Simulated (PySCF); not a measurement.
# Ge2HF5: core binding energies at several levels of theory

How much do the core binding energies of Ge2HF5 (`[F][GeH]([F])[Ge]([F])([F])[F]`) depend on the level of theory, and what does each level cost?

Computed with PySCF 2.14.0, with density-fitted response routines of our own, on a single molecule in the gas phase. Atoms count from 0, in the outputs and in this text.

### Step 1. Starting geometry

8 atoms, charge 0, multiplicity 1; geometry from: GFN2-xTB. The atoms were then displaced at random by about 0.01 Å, so the start is not that level's minimum.

Bonds of the start (Å): F0–Ge1 1.74, Ge1–F2 1.74, Ge1–Ge3 2.53, Ge3–F4 1.72, Ge3–F5 1.73, Ge3–F6 1.74, Ge1–H7 1.51.

### Step 2. Relaxing the molecule at PBE0-D3(BJ)/def2-SVP

Job settings and geometry (Å):

```
{"job": {"xc": "PBE0", "basis": "def2-SVP", "d3": "d3bj", "grid": 1, "shake": 0.01, "kind": "geom"}, "charge": 0, "multiplicity": 1}
F     -1.790200    -1.269580     1.142100
Ge    -1.283050    -0.171500    -0.110030
F     -2.100360     1.294800     0.340480
Ge     1.225390     0.139550     0.026160
F      1.993950     0.667740     1.470190
F      1.820220     1.254090    -1.160540
F      2.106210    -1.304840    -0.363390
H     -1.917030    -0.629400    -1.397430
```

Command:

```console
$ OMP_NUM_THREADS=1 python probes_run.py task.json out
```

One launch serves the whole session: the jobs run in the order shown.

What it wrote:

```text
step   0  E = -4652.09849071  max force = 0.019847
step   1  E = -4652.10423526  max force = 0.008496
step   2  E = -4652.10475776  max force = 0.002537
step   3  E = -4652.10479656  max force = 0.001020
step   4  E = -4652.10483564  max force = 0.001381
step   5  E = -4652.10486052  max force = 0.001913
step   6  E = -4652.10488269  max force = 0.001487
step   7  E = -4652.10489930  max force = 0.001141
step   8  E = -4652.10492473  max force = 0.000679
step   9  E = -4652.10494714  max force = 0.000928
step  10  E = -4652.10496015  max force = 0.000519
step  11  E = -4652.10496773  max force = 0.000287
optimisation converged
```

Run time: 2 min. Hardware: 1 thread of Arm Neoverse V2, shared host; peak memory 0.61 GiB.

Along the way:

```csv
step,energy from step 0 (eV),largest force component (eV/Å)
0,0.0000,1.0206
1,-0.1563,0.4369
2,-0.1705,0.1305
3,-0.1716,0.0525
4,-0.1727,0.0710
5,-0.1733,0.0984
6,-0.1739,0.0765
7,-0.1744,0.0587
8,-0.1751,0.0349
9,-0.1757,0.0477
10,-0.1760,0.0267
11,-0.1762,0.0148
```

Close pairs (by a distance rule), those that changed most:

```csv
bond,before (Å),after (Å),change (Å)
Ge1–Ge3,2.531,2.426,-0.105
Ge1–H7,1.506,1.528,+0.021
Ge3–F6,1.736,1.719,-0.017
F0–Ge1,1.741,1.725,-0.016
Ge3–F5,1.733,1.719,-0.014
Ge1–F2,1.738,1.725,-0.013
Ge3–F4,1.719,1.715,-0.004
```

The end geometry stands in the next job.

```csv
at the end point,value
point group (found at 0.08 Å tolerance),C1
"rotational constants (GHz, main isotopes)","2.138, 0.808, 0.748"
dipole moment (D),2.75
```

### Step 3. Core holes by ΔSCF: SCAN, X2C

Job settings and geometry (Å):

```
{"job": {"kind": "xps"}, "charge": 0, "multiplicity": 1}
F     -1.561338    -1.216826     1.285861
Ge    -1.233915    -0.129273    -0.012066
F     -1.862909     1.398661     0.482229
Ge     1.180194     0.096817    -0.096688
F      1.883688     0.735671     1.330979
F      1.672345     1.115618    -1.391469
F      1.935533    -1.421333    -0.378788
H     -1.958629    -0.598475    -1.272430
```

Method: delta-SCF UKS SCAN, pcX-2 on the ionised atom, pcseg-1 elsewhere, spin-free X2C.

What it wrote:

```text
ground state, core basis on atom 0 (F), 160 functions
  cycle   1  E = -4687.93219269  |g| = 1.23e+00
  cycle   2  E = -4686.69500118  |g| = 2.95e+00
  cycle   3  E = -4688.19152754  |g| = 1.52e-01
  cycle   4  E = -4688.19042692  |g| = 1.93e-01
  cycle   5  E = -4688.19604181  |g| = 2.15e-02
  cycle   6  E = -4688.19612750  |g| = 1.22e-02
  cycle   7  E = -4688.19615432  |g| = 4.09e-03
  cycle   8  E = -4688.19615496  |g| = 8.55e-04
  cycle   9  E = -4688.19615678  |g| = 4.13e-04
  E(ground) = -4688.43790431 Eh
hole in F 1s of atom 0
  cycle   1  E = -4661.81943483  |g| = 2.59e+00
  cycle   2  E = -4661.70681189  |g| = 2.17e+00
  cycle   3  E = -4662.64277382  |g| = 5.01e-01
  cycle   4  E = -4662.59577403  |g| = 6.17e-01
  cycle   5  E = -4662.72967966  |g| = 6.59e-02
  cycle   6  E = -4662.73064691  |g| = 4.83e-02
  cycle   7  E = -4662.73140388  |g| = 1.41e-02
  cycle   8  E = -4662.73148090  |g| = 2.94e-03
  cycle   9  E = -4662.73148549  |g| = 2.27e-03
  cycle  10  E = -4662.73148820  |g| = 5.77e-04
  cycle  11  E = -4662.73148891  |g| = 1.12e-04
  E(ion) = -4662.98243796 Eh   <S^2> = 0.7571   hole on atom = 1.000   binding energy = 692.679 eV
ground state, core basis on atom 4 (F), 160 functions
  cycle   1  E = -4688.19398832  |g| = 1.63e-01
  cycle   2  E = -4688.18723194  |g| = 2.36e-01
  cycle   3  E = -4688.19563275  |g| = 5.39e-02
  cycle   4  E = -4688.19605440  |g| = 1.82e-02
  cycle   5  E = -4688.19611163  |g| = 2.71e-03
  cycle   6  E = -4688.19610347  |g| = 5.00e-04
  E(ground) = -4688.43847175 Eh
hole in F 1s of atom 4
  cycle   1  E = -4661.82034797  |g| = 2.59e+00
  cycle   2  E = -4661.68264088  |g| = 2.18e+00
  cycle   3  E = -4662.66210102  |g| = 4.44e-01
  cycle   4  E = -4662.65045468  |g| = 4.86e-01
  cycle   5  E = -4662.73228378  |g| = 6.89e-02
  cycle   6  E = -4662.73424548  |g| = 2.64e-02
  cycle   7  E = -4662.73458993  |g| = 1.20e-02
  cycle   8  E = -4662.73464066  |g| = 3.37e-03
  cycle   9  E = -4662.73464202  |g| = 1.02e-03
  cycle  10  E = -4662.73464331  |g| = 9.29e-04
  cycle  11  E = -4662.73464383  |g| = 1.06e-04
  E(ion) = -4662.98603336 Eh   <S^2> = 0.7574   hole on atom = 1.000   binding energy = 692.596 eV
```

Run time: 11 s. Hardware: 1 thread of Arm Neoverse V2, shared host; peak memory 0.47 GiB.

The holes in one table. −ε is the ground-state orbital energy:

```csv
hole,stands for,environment,ΔSCF (eV),−ε (eV),⟨S²⟩
F1s on F0,"F0, F2",fluorine bonded to Ge,692.68,667.3,0.757
F1s on F4,"F4, F5, F6",fluorine bonded to Ge,692.60,667.3,0.757
```

Each hole run stands for the others of its class of like atoms.

### Step 4. Core holes by ΔSCF: B3LYP, X2C

The job, as its differences from that of step 3:

```diff
@@ -1,2 +1,2 @@
-{"job": {"kind": "xps"}, "charge": 0, "multiplicity": 1}
+{"job": {"kind": "xps", "xc": "B3LYP"}, "charge": 0, "multiplicity": 1}
 F     -1.561338    -1.216826     1.285861
```

With the program's defaults for keys left out, this is: delta-SCF UKS B3LYP, pcX-2 on the ionised atom, pcseg-1 elsewhere, spin-free X2C.

What it wrote:

```text
ground state, core basis on atom 0 (F), 160 functions
  cycle   1  E = -4688.17511433  |g| = 1.23e+00
  cycle   2  E = -4687.36074965  |g| = 2.54e+00
  cycle   3  E = -4688.45534404  |g| = 9.70e-02
  cycle   4  E = -4688.45504237  |g| = 1.15e-01
  cycle   5  E = -4688.45705273  |g| = 1.14e-02
  cycle   6  E = -4688.45707653  |g| = 4.35e-03
  cycle   7  E = -4688.45707646  |g| = 1.52e-03
  cycle   8  E = -4688.45708093  |g| = 2.22e-04
  E(ground) = -4688.46392289 Eh
hole in F 1s of atom 0
  cycle   1  E = -4662.09330528  |g| = 2.60e+00
  cycle   2  E = -4662.11666806  |g| = 2.13e+00
  cycle   3  E = -4662.98025209  |g| = 3.26e-01
  cycle   4  E = -4662.96805283  |g| = 3.56e-01
  cycle   5  E = -4663.01142416  |g| = 2.55e-02
  cycle   6  E = -4663.01160970  |g| = 1.45e-02
  cycle   7  E = -4663.01167484  |g| = 4.38e-03
  cycle   8  E = -4663.01168154  |g| = 6.79e-04
  cycle   9  E = -4663.01168037  |g| = 4.51e-04
  E(ion) = -4663.01891009 Eh   <S^2> = 0.7548   hole on atom = 1.000   binding energy = 692.394 eV
ground state, core basis on atom 4 (F), 160 functions
  cycle   1  E = -4688.45627613  |g| = 1.06e-01
  cycle   2  E = -4688.45457153  |g| = 1.27e-01
  cycle   3  E = -4688.45695071  |g| = 3.36e-02
  cycle   4  E = -4688.45711863  |g| = 6.94e-03
  cycle   5  E = -4688.45712647  |g| = 1.81e-03
  cycle   6  E = -4688.45712620  |g| = 2.02e-04
  E(ground) = -4688.46439924 Eh
hole in F 1s of atom 4
  cycle   1  E = -4662.09426889  |g| = 2.60e+00
  cycle   2  E = -4662.08937291  |g| = 2.14e+00
  cycle   3  E = -4662.98274639  |g| = 3.23e-01
  cycle   4  E = -4662.98074025  |g| = 3.13e-01
  cycle   5  E = -4663.01420703  |g| = 2.89e-02
  cycle   6  E = -4663.01454299  |g| = 8.14e-03
  cycle   7  E = -4663.01457698  |g| = 2.68e-03
  cycle   8  E = -4663.01457962  |g| = 1.02e-03
  cycle   9  E = -4663.01458174  |g| = 1.74e-04
  E(ion) = -4663.02222544 Eh   <S^2> = 0.7549   hole on atom = 1.000   binding energy = 692.317 eV
```

Run time: 24 s. Hardware: 1 thread of Arm Neoverse V2, shared host; peak memory 0.64 GiB.

Binding energies by hole, beside the orbital energy of the ground state; the difference holds orbital relaxation and, for a density functional, its self-interaction error:

```csv
hole,stands for,environment,ΔSCF (eV),−ε (eV),⟨S²⟩
F1s on F0,"F0, F2",fluorine bonded to Ge,692.39,672.7,0.755
F1s on F4,"F4, F5, F6",fluorine bonded to Ge,692.32,672.7,0.755
```

Each hole run stands for the others of its class of like atoms.

### Step 5. Core-electron binding energies: PBE0, X2C

The job, as its differences from that of step 4:

```diff
@@ -1,2 +1,2 @@
-{"job": {"kind": "xps", "xc": "B3LYP"}, "charge": 0, "multiplicity": 1}
+{"job": {"kind": "xps", "xc": "PBE0"}, "charge": 0, "multiplicity": 1}
 F     -1.561338    -1.216826     1.285861
```

With the program's defaults for keys left out, this is: delta-SCF UKS PBE0, pcX-2 on the ionised atom, pcseg-1 elsewhere, spin-free X2C.

What it wrote:

```text
ground state, core basis on atom 0 (F), 160 functions
  cycle   1  E = -4687.10187686  |g| = 1.15e+00
  cycle   2  E = -4686.56335948  |g| = 2.15e+00
  cycle   3  E = -4687.35118240  |g| = 7.92e-02
  cycle   4  E = -4687.35127157  |g| = 8.26e-02
  cycle   5  E = -4687.35230668  |g| = 1.00e-02
  cycle   6  E = -4687.35232139  |g| = 2.93e-03
  cycle   7  E = -4687.35232419  |g| = 1.28e-03
  cycle   8  E = -4687.35232614  |g| = 1.81e-04
  E(ground) = -4687.35774375 Eh
hole in F 1s of atom 0
  cycle   1  E = -4661.00724214  |g| = 2.60e+00
  cycle   2  E = -4661.13410680  |g| = 2.01e+00
  cycle   3  E = -4661.90644783  |g| = 2.81e-01
  cycle   4  E = -4661.90217691  |g| = 2.78e-01
  cycle   5  E = -4661.92876178  |g| = 1.90e-02
  cycle   6  E = -4661.92886558  |g| = 9.69e-03
  cycle   7  E = -4661.92889590  |g| = 3.22e-03
  cycle   8  E = -4661.92890159  |g| = 5.61e-04
  cycle   9  E = -4661.92890276  |g| = 3.54e-04
  E(ion) = -4661.93468659 Eh   <S^2> = 0.7554   hole on atom = 1.000   binding energy = 691.797 eV
ground state, core basis on atom 4 (F), 160 functions
  cycle   1  E = -4687.35126666  |g| = 1.38e-01
  cycle   2  E = -4687.34930681  |g| = 1.41e-01
  cycle   3  E = -4687.35220191  |g| = 4.43e-02
  cycle   4  E = -4687.35250944  |g| = 6.57e-03
  cycle   5  E = -4687.35251637  |g| = 1.65e-03
  cycle   6  E = -4687.35251722  |g| = 1.75e-04
  E(ground) = -4687.35827519 Eh
hole in F 1s of atom 4
  cycle   1  E = -4661.00764345  |g| = 2.60e+00
  cycle   2  E = -4661.10949270  |g| = 2.03e+00
  cycle   3  E = -4661.90690727  |g| = 2.86e-01
  cycle   4  E = -4661.90828825  |g| = 2.57e-01
  cycle   5  E = -4661.93077141  |g| = 2.16e-02
  cycle   6  E = -4661.93095136  |g| = 5.69e-03
  cycle   7  E = -4661.93096937  |g| = 1.43e-03
  cycle   8  E = -4661.93097111  |g| = 1.01e-03
  cycle   9  E = -4661.93097107  |g| = 1.68e-04
  E(ion) = -4661.93713947 Eh   <S^2> = 0.7555   hole on atom = 1.000   binding energy = 691.744 eV
```

Run time: 24 s. Hardware: 1 thread of Arm Neoverse V2, shared host; peak memory 0.64 GiB.

The holes in one table. −ε is the ground-state orbital energy:

```csv
hole,stands for,environment,ΔSCF (eV),−ε (eV),⟨S²⟩
F1s on F0,"F0, F2",fluorine bonded to Ge,691.80,675.1,0.755
F1s on F4,"F4, F5, F6",fluorine bonded to Ge,691.74,675.1,0.756
```

Each hole run stands for the others of its class of like atoms.

### Step 6. X-ray photoelectron lines: PBE, X2C

The job, as its differences from that of step 5:

```diff
@@ -1,2 +1,2 @@
-{"job": {"kind": "xps", "xc": "PBE0"}, "charge": 0, "multiplicity": 1}
+{"job": {"kind": "xps", "xc": "PBE"}, "charge": 0, "multiplicity": 1}
 F     -1.561338    -1.216826     1.285861
```

Level: delta-SCF UKS PBE, pcX-2 on the ionised atom, pcseg-1 elsewhere, spin-free X2C.

What it wrote:

```text
ground state, core basis on atom 0 (F), 160 functions
  cycle   1  E = -4687.01144968  |g| = 1.22e+00
  cycle   2  E = -4685.32182353  |g| = 3.33e+00
  cycle   3  E = -4687.28172083  |g| = 1.84e-01
  cycle   4  E = -4687.27911489  |g| = 2.40e-01
  cycle   5  E = -4687.28827415  |g| = 3.01e-02
  cycle   6  E = -4687.28845677  |g| = 1.50e-02
  cycle   7  E = -4687.28850016  |g| = 3.70e-03
  cycle   8  E = -4687.28850291  |g| = 1.09e-03
  cycle   9  E = -4687.28850140  |g| = 5.43e-04
  cycle  10  E = -4687.28850169  |g| = 1.55e-04
  E(ground) = -4687.29597642 Eh
hole in F 1s of atom 0
  cycle   1  E = -4660.95043325  |g| = 2.62e+00
  cycle   2  E = -4660.55947882  |g| = 2.43e+00
  cycle   3  E = -4661.72212433  |g| = 6.44e-01
  cycle   4  E = -4661.62421942  |g| = 8.35e-01
  cycle   5  E = -4661.87293944  |g| = 1.05e-01
  cycle   6  E = -4661.87519402  |g| = 8.29e-02
  cycle   7  E = -4661.87745022  |g| = 2.18e-02
  cycle   8  E = -4661.87766098  |g| = 5.52e-03
  cycle   9  E = -4661.87766956  |g| = 2.66e-03
  cycle  10  E = -4661.87767409  |g| = 4.30e-04
  E(ion) = -4661.88560645 Eh   <S^2> = 0.7544   hole on atom = 1.000   binding energy = 691.451 eV
ground state, core basis on atom 4 (F), 160 functions
  cycle   1  E = -4687.28728404  |g| = 1.59e-01
  cycle   2  E = -4687.28217057  |g| = 1.96e-01
  cycle   3  E = -4687.28715463  |g| = 9.10e-02
  cycle   4  E = -4687.28846540  |g| = 1.87e-02
  cycle   5  E = -4687.28852217  |g| = 3.80e-03
  cycle   6  E = -4687.28852148  |g| = 6.31e-04
  cycle   7  E = -4687.28852490  |g| = 2.90e-04
  E(ground) = -4687.29644501 Eh
hole in F 1s of atom 4
  cycle   1  E = -4660.95246140  |g| = 2.62e+00
  cycle   2  E = -4660.56238708  |g| = 2.42e+00
  cycle   3  E = -4661.77299480  |g| = 5.33e-01
  cycle   4  E = -4661.73668165  |g| = 6.30e-01
  cycle   5  E = -4661.87680752  |g| = 9.31e-02
  cycle   6  E = -4661.88105733  |g| = 3.39e-02
  cycle   7  E = -4661.88156707  |g| = 1.82e-02
  cycle   8  E = -4661.88169321  |g| = 2.97e-03
  cycle   9  E = -4661.88169473  |g| = 1.15e-03
  cycle  10  E = -4661.88169434  |g| = 4.34e-04
  E(ion) = -4661.89012190 Eh   <S^2> = 0.7545   hole on atom = 1.000   binding energy = 691.341 eV
```

Wall time 7.6 s (1 thread of Arm Neoverse V2, shared host); peak memory 0.46 GiB.

The holes in one table. −ε is the ground-state orbital energy:

```csv
hole,stands for,environment,ΔSCF (eV),−ε (eV),⟨S²⟩
F1s on F0,"F0, F2",fluorine bonded to Ge,691.45,661.1,0.754
F1s on F4,"F4, F5, F6",fluorine bonded to Ge,691.34,661.0,0.754
```

Each hole run stands for the others of its class of like atoms.

### Step 7. Core holes by ΔSCF: HF, X2C

The job, as its differences from that of step 6:

```diff
@@ -1,2 +1,2 @@
-{"job": {"kind": "xps", "xc": "PBE"}, "charge": 0, "multiplicity": 1}
+{"job": {"kind": "xps", "xc": "HF"}, "charge": 0, "multiplicity": 1}
 F     -1.561338    -1.216826     1.285861
```

Method: delta-SCF UKS HF, pcX-2 on the ionised atom, pcseg-1 elsewhere, spin-free X2C.

What it wrote:

```text
ground state, core basis on atom 0 (F), 160 functions
  cycle   1  E = -4682.71168252  |g| = 1.02e+00
  cycle   2  E = -4682.85180140  |g| = 7.12e-01
  cycle   3  E = -4682.93141590  |g| = 5.93e-02
  cycle   4  E = -4682.93289887  |g| = 1.74e-02
  cycle   5  E = -4682.93307215  |g| = 5.26e-03
  cycle   6  E = -4682.93308464  |g| = 2.46e-03
  cycle   7  E = -4682.93308705  |g| = 6.25e-04
  cycle   8  E = -4682.93308729  |g| = 1.05e-04
  E(ground) = -4682.93308729 Eh
hole in F 1s of atom 0
  cycle   1  E = -4656.59518590  |g| = 2.56e+00
  cycle   2  E = -4657.27168498  |g| = 1.19e+00
  cycle   3  E = -4657.49871733  |g| = 7.76e-02
  cycle   4  E = -4657.50033535  |g| = 2.10e-02
  cycle   5  E = -4657.50055086  |g| = 1.21e-02
  cycle   6  E = -4657.50063035  |g| = 3.48e-03
  cycle   7  E = -4657.50063983  |g| = 6.60e-04
  cycle   8  E = -4657.50064039  |g| = 2.65e-04
  E(ion) = -4657.50064039 Eh   <S^2> = 0.7613   hole on atom = 1.000   binding energy = 692.052 eV
ground state, core basis on atom 4 (F), 160 functions
  cycle   1  E = -4682.93306294  |g| = 7.46e-02
  cycle   2  E = -4682.93348882  |g| = 4.47e-02
  cycle   3  E = -4682.93378974  |g| = 4.53e-03
  cycle   4  E = -4682.93379358  |g| = 5.61e-04
  cycle   5  E = -4682.93379371  |g| = 2.72e-04
  E(ground) = -4682.93379371 Eh
hole in F 1s of atom 4
  cycle   1  E = -4656.59278039  |g| = 2.56e+00
  cycle   2  E = -4657.26843097  |g| = 1.19e+00
  cycle   3  E = -4657.49658322  |g| = 7.94e-02
  cycle   4  E = -4657.49831672  |g| = 2.29e-02
  cycle   5  E = -4657.49855402  |g| = 1.27e-02
  cycle   6  E = -4657.49864470  |g| = 3.39e-03
  cycle   7  E = -4657.49865463  |g| = 7.83e-04
  cycle   8  E = -4657.49865572  |g| = 3.74e-04
  E(ion) = -4657.49865572 Eh   <S^2> = 0.7615   hole on atom = 1.000   binding energy = 692.125 eV
```

Run time: 18 s. Hardware: 1 thread of Arm Neoverse V2, shared host; peak memory 0.6 GiB.

Binding energies by hole, beside the orbital energy of the ground state; the difference holds orbital relaxation and, for a density functional, its self-interaction error:

```csv
hole,stands for,environment,ΔSCF (eV),−ε (eV),⟨S²⟩
F1s on F0,"F0, F2",fluorine bonded to Ge,692.05,716.7,0.761
F1s on F4,"F4, F5, F6",fluorine bonded to Ge,692.13,716.8,0.761
```

Each hole run stands for the others of its class of like atoms.

### Step 8. Core-electron binding energies: SCAN, X2C

The job, as its differences from that of step 7:

```diff
@@ -1,2 +1,2 @@
-{"job": {"kind": "xps", "xc": "HF"}, "charge": 0, "multiplicity": 1}
+{"job": {"kind": "xps", "basis": "pcX-1"}, "charge": 0, "multiplicity": 1}
 F     -1.561338    -1.216826     1.285861
```

Level: delta-SCF UKS SCAN, pcX-1 on the ionised atom, pcseg-1 elsewhere, spin-free X2C.

What it wrote:

```text
ground state, core basis on atom 0 (F), 139 functions
  cycle   1  E = -4687.87214222  |g| = 1.22e+00
  cycle   2  E = -4686.68994407  |g| = 2.89e+00
  cycle   3  E = -4688.12754440  |g| = 1.25e-01
  cycle   4  E = -4688.12638690  |g| = 1.69e-01
  cycle   5  E = -4688.13081332  |g| = 2.06e-02
  cycle   6  E = -4688.13088445  |g| = 1.08e-02
  cycle   7  E = -4688.13090220  |g| = 3.71e-03
  cycle   8  E = -4688.13091061  |g| = 6.88e-04
  cycle   9  E = -4688.13091043  |g| = 2.35e-04
  E(ground) = -4688.37235594 Eh
hole in F 1s of atom 0
  cycle   1  E = -4661.76219954  |g| = 2.58e+00
  cycle   2  E = -4661.63967261  |g| = 2.14e+00
  cycle   3  E = -4662.56445399  |g| = 5.10e-01
  cycle   4  E = -4662.52882351  |g| = 6.01e-01
  cycle   5  E = -4662.65611733  |g| = 6.64e-02
  cycle   6  E = -4662.65725890  |g| = 4.48e-02
  cycle   7  E = -4662.65790985  |g| = 1.24e-02
  cycle   8  E = -4662.65797202  |g| = 2.69e-03
  cycle   9  E = -4662.65797654  |g| = 2.00e-03
  cycle  10  E = -4662.65797856  |g| = 4.52e-04
  E(ion) = -4662.90834651 Eh   <S^2> = 0.7565   hole on atom = 1.000   binding energy = 692.911 eV
ground state, core basis on atom 4 (F), 139 functions
  cycle   1  E = -4688.13086936  |g| = 5.19e-02
  cycle   2  E = -4688.13016944  |g| = 7.67e-02
  cycle   3  E = -4688.13105634  |g| = 1.66e-02
  cycle   4  E = -4688.13109821  |g| = 5.00e-03
  cycle   5  E = -4688.13110205  |g| = 6.94e-04
  cycle   6  E = -4688.13110398  |g| = 2.01e-04
  E(ground) = -4688.37265757 Eh
hole in F 1s of atom 4
  cycle   1  E = -4661.76294411  |g| = 2.58e+00
  cycle   2  E = -4661.61517527  |g| = 2.15e+00
  cycle   3  E = -4662.58435600  |g| = 4.51e-01
  cycle   4  E = -4662.58005144  |g| = 4.76e-01
  cycle   5  E = -4662.65857718  |g| = 6.95e-02
  cycle   6  E = -4662.66071376  |g| = 2.36e-02
  cycle   7  E = -4662.66098725  |g| = 1.09e-02
  cycle   8  E = -4662.66102982  |g| = 2.66e-03
  cycle   9  E = -4662.66103279  |g| = 9.33e-04
  cycle  10  E = -4662.66103268  |g| = 7.16e-04
  cycle  11  E = -4662.66103230  |g| = 8.33e-05
  E(ion) = -4662.91144148 Eh   <S^2> = 0.7567   hole on atom = 1.000   binding energy = 692.835 eV
```

Run time: 8.9 s. Hardware: 1 thread of Arm Neoverse V2, shared host; peak memory 0.39 GiB.

Binding energies by hole, beside the orbital energy of the ground state; the difference holds orbital relaxation and, for a density functional, its self-interaction error:

```csv
hole,stands for,environment,ΔSCF (eV),−ε (eV),⟨S²⟩
F1s on F0,"F0, F2",fluorine bonded to Ge,692.91,667.0,0.756
F1s on F4,"F4, F5, F6",fluorine bonded to Ge,692.83,667.0,0.757
```

Each hole run stands for the others of its class of like atoms.

(Part 1 of 2 ends here.)
